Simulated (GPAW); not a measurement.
Wanted: an ASE script for a GPAW 26.7.0 run.

```yaml
Task: relaxation of cell and atoms
Functional: PBE
Potentials_or_basis: GPAW PAW data sets (gpaw-data 1.2.1)
Cutoff: 800 eV
Basis: pw
k_mesh: 5 × 5 × 5
Occupations: fermi-dirac, width 0.05 eV
Spin: no spin polarisation
Maxiter: 150
Optimizer: BFGS
Fmax: 0.02 eV/Å
Max_steps: 60
Convergence: density=1e-05 forces=0.0001
```

The structure of Zr3MoC lies in Zr3MoC.xyz:

```xyz
5
Lattice="4.9425100000 0.0000000000 0.0000000000 0.0000000000 4.9425100000 0.0000000000 0.0000000000 0.0000000000 4.9425100000" Properties=species:S:1:pos:R:3 pbc="T T T"
Zr     2.4712550000      0.0000000000      0.0000000000
Zr     0.0000000000      2.4712550000      0.0000000000
Zr     0.0000000000      0.0000000000      2.4712550000
Mo     0.0000000000      0.0000000000      0.0000000000
C      2.4712550000      2.4712550000      2.4712550000
```

The cell was built by a generator and needn't be a form met in nature.

One way to write it, as run:

run.py

```python
from ase.filters import FrechetCellFilter
from ase.io import read, write
from ase.optimize import BFGS
from gpaw import GPAW, PW

atoms = read('Zr3MoC.xyz')

calc = GPAW(mode=PW(800),
            xc='PBE',
            kpts={'size': (5, 5, 5), 'gamma': True},
            occupations={'name': 'fermi-dirac', 'width': 0.05},
            nbands=49,
            convergence={'density': 1e-05, 'forces': 0.0001},
            maxiter=150,
            txt='gpaw.txt')
atoms.calc = calc
opt = BFGS(FrechetCellFilter(atoms), trajectory='relax.traj', logfile='-')
done = opt.run(fmax=0.02, steps=60)
calc.write('gs.gpw')
write('result.traj', atoms)
print('Converged:', done)
print('Cell:', atoms.cell.cellpar().round(4))
print('Volume:', round(atoms.get_volume(), 4))
print(atoms.get_scaled_positions().round(5))
```

Potentials or basis: GPAW PAW data sets (gpaw-data 1.2.1), pw.

Command:

```bash
$ OMP_NUM_THREADS=1 python run.py
```

Results of the run:

```
Relaxed volume                         : 24.24 Å³/atom
Relaxed cell                           : a = 4.949 Å, b = 4.949 Å, c = 4.949 Å, α = 90.00°, β = 90.00°, γ = 90.00°
Space group after relaxing (to 0.05 Å) : Pm-3m (No. 221)
Energy gained by relaxing              : 0.1 meV/atom
Ionic steps                            : 3
Pressure after relaxing                : 0.0 GPa
Band gap on the k mesh                 : none (metal or under the smearing width)
```

Caveat: the real-space grid changes only in steps as the cell moves.

Wall time 3.9 min on 1 thread of Arm Neoverse V1, with other jobs on the host, peak memory 0.36 GiB.
